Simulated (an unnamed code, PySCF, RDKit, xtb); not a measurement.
# Isomers of InSiNH8O3, a sample narrowed down

Which of a sample of isomers of InSiNH8O3 is the most stable in the gas at 298.15 K, and what are its properties? The sample is small against all isomers, and the most stable one of this formula need not be in it. One structure proposed beforehand is put among the starts (marked given), to see whether the search confirms or beats it.

Plan: many cheap relaxations first (GFN2-xTB), then density-functional screening, relaxation at PBE0-D4/def2-SVP, vibrations (at GFN2-xTB) and a final energy. The numbers are computed, not measured.

3 further runs of the same task are left out: 3 set aside as unsound or not needed.

## (1) Possible bonding patterns

Isomers were drawn by moving bonds and hydrogen atoms under normal valences; this is a sample, not all of them. O–O, O–halogen and N–halogen bonds and N–N–N chains are not drawn. That gives 12 candidates. 16 further drawn patterns joined in a later round (c549, c008, c142, c156, c480, c503, c110, c033 and others).

```tsv
label	SMILES	spin
c063	[NH3+][In-]([OH])([OH])[SiH2]O	singlet
c178	[NH3+][O][In-]([OH])([OH])[SiH3]	singlet
c197	O[SiH2][N@H+](O)[InH2-][OH]	singlet
c221	O[NH2+][In@H-]([OH])[SiH2]O	singlet
c368	[NH3+][Si@H](O)[InH-]([OH])[OH]	singlet
c378	O[SiH2][NH2+][InH-]([OH])[OH]	singlet
c435	[NH3+][In-]([OH])([OH])[O][SiH3]	singlet
c598	[OH][In-]([OH])([OH])[NH2+][SiH3]	singlet
c624	[NH3+][SiH2][In-]([OH])([OH])[OH]	singlet
c801	O[N@H+]([SiH3])[InH-]([OH])[OH]	singlet
c828	[NH3+][O][In@H-]([OH])[SiH2]O	singlet
c966	[OH][InH-]([OH])[O][NH2+][SiH3]	singlet
```

Candidates are built by distance geometry, with a force field where one applies, in up to four conformers (letters a to d).

## (2) Cheap relaxation of all starts

All 70 starts are relaxed the same way. One of them, c966a (drawn by moving bonds, embedded by distance geometry and UFF), in full:

Contents of start.xyz:

```xyz
14
c966a
In     0.717063    -0.908814     0.945197
N     -1.158401     1.107271     1.565426
O     -0.731256    -2.295688     0.793116
O      1.651160    -1.026213     2.704133
O     -0.082962     1.000799     0.760402
Si    -2.621936     0.916038     0.488202
H     -1.253651    -2.178957     1.646774
H      1.953250    -1.138064    -0.357155
H      0.868506    -1.043263     3.360301
H     -1.142784     0.470351     2.324457
H     -1.132940     2.098695     1.967028
H     -2.619066    -0.419197    -0.048257
H     -2.617598     1.976804    -0.544019
H     -3.816912     1.127453     1.356550
```

On the command line:

```sh
$ xtb start.xyz --gfn 2 --opt
```

Log, cut to the lines that bear on the results:

```text
* xtb version 6.7.1
[...]
          :  # basis functions                  44          :
[...]
          :  # electrons                        38          :
[...]
          :  Hamiltonian                  GFN2-xTB          :
[...]
          :  net charge                          0          :
          :  unpaired electrons                  0          :
[...]
   *** convergence criteria satisfied after 12 iterations ***
[...]
   *** GEOMETRY OPTIMIZATION CONVERGED AFTER 81 ITERATIONS ***
[...]
   *** convergence criteria satisfied after 3 iterations ***
[...]
         ::                     SUMMARY                     ::
         :::::::::::::::::::::::::::::::::::::::::::::::::::::
         :: total energy             -22.166330353412 Eh    ::
         :: gradient norm              0.000615823504 Eh/a0 ::
         :: HOMO-LUMO gap              4.357892354809 eV    ::
         ::.................................................::
         :: SCC energy               -22.285290403106 Eh    ::
         :: -> isotropic ES            0.118566205516 Eh    ::
         :: -> anisotropic ES         -0.011791522342 Eh    ::
         :: -> anisotropic XC          0.007581008293 Eh    ::
         :: -> dispersion             -0.009023047032 Eh    ::
         :: repulsion energy           0.118960049694 Eh    ::
         :: add. restraining           0.000000000000 Eh    ::
         :: total charge               0.000000000000 e     ::
         :::::::::::::::::::::::::::::::::::::::::::::::::::::
[...]
        19        2.0000           -0.4010416             -10.9129 (HOMO)
        20                         -0.2408920              -6.5550 (LUMO)
[...]
          | TOTAL ENERGY              -22.166330353412 Eh   |
          | GRADIENT NORM               0.000615823504 Eh/α |
          | HOMO-LUMO GAP               4.357892354809 eV   |
           -------------------------------------------------
[...]
```

## (3) The minima found

66 of the 70 relaxations converged; the search merged 8 into others by its test of bonds and energy. 58 distinct structures remain, the lowest 22 here:

```tsv
label	start	SMILES after	spin	energy (kcal/mol)	note
c063b	drawn	[In].[NH3].[OH2].[O][SiH2][OH] ‡	singlet	-23.7	fell apart
c912b	drawn	[NH3][InH2]1[O][SiH]1([OH])[OH] ‡	singlet	0.0	
c912a	drawn	[NH3][InH2][O][SiH]([OH])[OH] ‡	singlet	3.1	
c008a	drawn	[NH3][InH]1([OH])[O][SiH2]1[OH] ‡	singlet	14.3	
c549a	drawn	[OH][InH2][NH2][SiH]([OH])[OH] ‡	singlet	14.5	
c549b	drawn	[OH][InH2][NH2][SiH]([OH])[OH] ‡	singlet	15.6	
c008b	drawn	[NH3][InH]([OH])[O][SiH2][OH] ‡	singlet	17.3	
c142a	drawn	[NH3][SiH]([OH])[O][InH2][OH] ‡	singlet	21.7	
c378d	drawn	[OH][SiH2][NH2][InH]([OH])[OH] ‡	singlet	30.8	
c378a	drawn	[OH][SiH2][NH2][InH]([OH])[OH] ‡	singlet	30.9	
c378c	drawn	[OH][SiH2][NH2][InH]([OH])[OH] ‡	singlet	31.2	
c156b	drawn	[NH3].[OH][InH]1[O][SiH2][OH]1 ‡	singlet	33.8	loosely bound
c435a	drawn	[NH3][In]([OH])([OH])[O][SiH3] ‡	singlet	45.2	
c435c	drawn	[NH3][In]([OH])([OH])[O][SiH3] ‡	singlet	45.6	
c435b	drawn	[NH3][In]([OH])([OH])[O][SiH3] ‡	singlet	46.2	
c828b	drawn	[H].[In].[NH2][OH].[O][SiH2][OH2] ‡	singlet	52.0	fell apart
c368a	drawn	[NH3][SiH]([OH])[InH]([OH])[OH] ‡	singlet	55.2	
c368d	drawn	[NH3][SiH]([OH])[InH]([OH])[OH] ‡	singlet	56.2	
c368b	drawn	[NH3][SiH]([OH])[InH]([OH])[OH] ‡	singlet	56.6	
c624a	drawn	[NH2][SiH2][In]([OH])[OH].[OH2] ‡	singlet	59.2	loosely bound
c598a	given	[OH][In]([OH])([OH])[NH2][SiH3] ‡	singlet	61.0	
c332a	drawn	[NH2][O]([SiH2][OH])[InH2][OH] ‡	singlet	66.6	bonds changed
```

‡ marks the bonded skeleton alone, with all bonds drawn single: no Lewis structure was assigned that passes a check against the bond lengths.

## (4) Second filter: single points

A choice of the minima (the low ones first, few conformers of a pattern, up to a cap) and the lowest that fell apart get a single point at r2SCAN-D4/def2-SVP on the tight-binding geometry, and one at HF/STO-3G for comparison. Some singlets are also tried as triplets at the same geometry (label ending in t). The first, c598a:

Contents of input.yaml:

```yaml
crystal:
  periodic: [false, false, false]
  atoms:
    - {symbol: In, position_ang: [-0.393812, -0.822860, 1.006736]}
    - {symbol: "N", position_ang: [-0.218940, 0.240340, -1.055636]}
    - {symbol: O, position_ang: [-2.348748, -0.824401, 0.972772]}
    - {symbol: O, position_ang: [0.545010, -2.442894, 0.468271]}
    - {symbol: O, position_ang: [0.466026, 0.332114, 2.309886]}
    - {symbol: Si, position_ang: [0.981191, 1.513583, -1.312930]}
    - {symbol: H, position_ang: [-2.669648, -1.721400, 0.905539]}
    - {symbol: H, position_ang: [1.348022, -2.524214, 0.978628]}
    - {symbol: H, position_ang: [-0.206442, 0.828905, 2.771894]}
    - {symbol: H, position_ang: [-1.178524, 0.541880, -1.188892]}
    - {symbol: H, position_ang: [-0.078565, -0.575323, -1.642489]}
    - {symbol: H, position_ang: [0.641218, 2.583504, -0.377441]}
    - {symbol: H, position_ang: [0.817080, 1.954093, -2.707983]}
    - {symbol: H, position_ang: [2.283132, 0.887373, -1.099657]}
basis:
  gaussian: {orbitals: def2-SVP}
hamiltonian: {xc: {name: r2SCAN}, dispersion: d4}
scf: {lower_state_search: "off"}
output: {orbitals: {seedname: orbitals}}
```

On the command line:

```sh
$ dft run input.yaml --threads 2 --pin off --max-ram 6090MiB --events-out events.jsonl --progress --plain --runs-dir runs
```

Log, cut to the lines that bear on the results:

```text
Warning: RAYON_NUM_THREADS=2 ignored (pool sized by the plan → 2); use --threads N
Functional definition: r2SCAN
  name "r2SCAN"
[...]
1577 factors; their error is unknown
[...]
mean field -20803.28243326 eV, -764.5065284511 hartree, gradient 4.9e-6 eV, S^2 0.000000; 0 other end points of the search recorded, 0 dependent functions left out
reference -20803.28245232 eV, -764.5065291514 hartree; 37, 37 occupied and 103, 103 virtual orbitals, 1577 factors
Total energy: -20803.36517709 eV, -764.5095692306 hartree
Checks for a lower state left out: stability, starts, cluster_reference, orbital_swaps, neighbouring_geometries, increment
```

Wall time 3.9 s (2 threads of Arm Neoverse V1, shared host); peak memory 0.18 GiB.

Relative energies in kcal/mol, each column from its lowest structure that stays in one piece:

```tsv
label	SMILES	spin	GFN2-xTB	HF/STO-3G	r2SCAN-D4/def2-SVP
c912a	[NH3][InH2][O][SiH]([OH])[OH] ‡	singlet	3.1	5.3	0.0
c912b	[NH3][InH2]1[O][SiH]1([OH])[OH] ‡	singlet	0.0	0.0	0.6
c549a	[OH][InH2][NH2][SiH]([OH])[OH] ‡	singlet	14.5	6.4	16.2
c549b	[OH][InH2][NH2][SiH]([OH])[OH] ‡	singlet	15.6	9.5	16.6
c063b	[In].[NH3].[OH2].[O][SiH2][OH] ‡	singlet	-23.7	114.1	19.3
c008b	[NH3][InH]([OH])[O][SiH2][OH] ‡	singlet	17.3	9.9	20.5
c008a	[NH3][InH]1([OH])[O][SiH2]1[OH] ‡	singlet	14.3	10.4	22.8
c142a	[NH3][SiH]([OH])[O][InH2][OH] ‡	singlet	21.7	48.9	27.9
c598a	[OH][In]([OH])([OH])[NH2][SiH3] ‡	singlet	61.0	25.5	66.5
c912at	[NH3][InH2][O][SiH]([OH])[OH] ‡	triplet	–	–	137.6
c549at	[OH][InH2][NH2][SiH]([OH])[OH] ‡	triplet	–	–	144.5
c912bt	[NH3][InH2]1[O][SiH]1([OH])[OH] ‡	triplet	–	–	146.1
```

‡ marks the bonded skeleton alone, with all bonds drawn single: no Lewis structure was assigned that passes a check against the bond lengths.

## (5) Starts that the search flagged

The search flagged some starts as rearranged, broken or without a Lewis structure after GFN2-xTB; these are relaxed at r2SCAN-D4/def2-SVP instead (label ending in r). The first, c063ar:

Contents of input.yaml:

```yaml
crystal:
  periodic: [false, false, false]
  atoms:
    - {symbol: In, position_ang: [-0.243098, 0.014030, 1.843949]}
    - {symbol: N, position_ang: [-1.026107, 1.885886, 1.373639]}
    - {symbol: O, position_ang: [1.747567, 0.021541, 1.511133]}
    - {symbol: O, position_ang: [-0.574973, -0.389860, 3.759768]}
    - {symbol: O, position_ang: [-2.166098, -1.021652, -0.868300]}
    - {symbol: Si, position_ang: [-1.303737, -1.760772, 0.374564]}
    - {symbol: H, position_ang: [-2.031876, 1.914535, 1.624726]}
    - {symbol: H, position_ang: [-0.960640, 2.060523, 0.319089]}
    - {symbol: H, position_ang: [-0.532716, 2.655487, 1.900539]}
    - {symbol: H, position_ang: [1.815421, 0.144786, 0.548936]}
    - {symbol: H, position_ang: [-1.560299, -0.401293, 3.869533]}
    - {symbol: H, position_ang: [-0.249928, -2.626983, -0.155649]}
    - {symbol: H, position_ang: [-2.236891, -2.601913, 1.197550]}
    - {symbol: H, position_ang: [-2.758814, -0.382755, -0.413770]}
basis:
  gaussian:
    orbitals: def2-SVP
hamiltonian:
  xc: {name: r2SCAN}
  dispersion: d4
scf:
  lower_state_search: "off"
relax:
  f_tol: 0.01
output: {orbitals: {seedname: orbitals}}
```

On the command line:

```sh
$ dft run input.yaml --threads 2 --pin off --max-ram 6090MiB --events-out events.jsonl --progress --plain --runs-dir runs
```

Log, cut to the lines that bear on the results:

```text
Warning: RAYON_NUM_THREADS=2 ignored (pool sized by the plan → 2); use --threads N
[...]
[... 2 set-up lines as earlier in the session ...]
[...]
1577 factors; their error is unknown
[...]
mean field -20802.84100867 eV, -764.4903063966 hartree, gradient 3.3e-6 eV, S^2 0.000000; 0 other end points of the search recorded, 0 dependent functions left out
[...]
reference -20802.84102600 eV, -764.4903070334 hartree; 37, 37 occupied and 103, 103 virtual orbitals, 1577 factors
[...]
Atom 10 at    -1.859117    -0.203766     3.433505 Å, force     0.000435     0.000846     0.002438 eV/Å
Atom 11 at    -1.498550    -1.485847    -1.560745 Å, force    -0.001584    -0.003122    -0.000286 eV/Å
Atom 12 at    -0.926909    -3.268270    -0.051914 Å, force    -0.001557     0.000173    -0.002365 eV/Å
Atom 13 at    -2.726814    -1.023688     1.470762 Å, force     0.001442     0.000954    -0.000299 eV/Å
Dipole moment:     0.451418     0.642379    -0.103503 e Å
Checks for a lower state left out: stability, starts, cluster_reference, orbital_swaps, neighbouring_geometries, increment
```

It took 4.3 min on 2 threads of Arm Neoverse V1, shared host; peak memory 0.2 GiB.

Energies at r2SCAN-D4/def2-SVP after that relaxation, from the lowest structure of the screen (which was not relaxed at this level):

```tsv
label	SMILES	spin	energy (kcal/mol)
c063ar	[NH3][In]([OH])([OH])[SiH2][OH] ‡	singlet	40.6
c624ar	[NH2][SiH2][In]([OH])([OH])[OH2] ‡	singlet	53.0
```

‡ marks the bonded skeleton alone, with all bonds drawn single: no Lewis structure was assigned that passes a check against the bond lengths.

(Continued in part 2 of 3.)
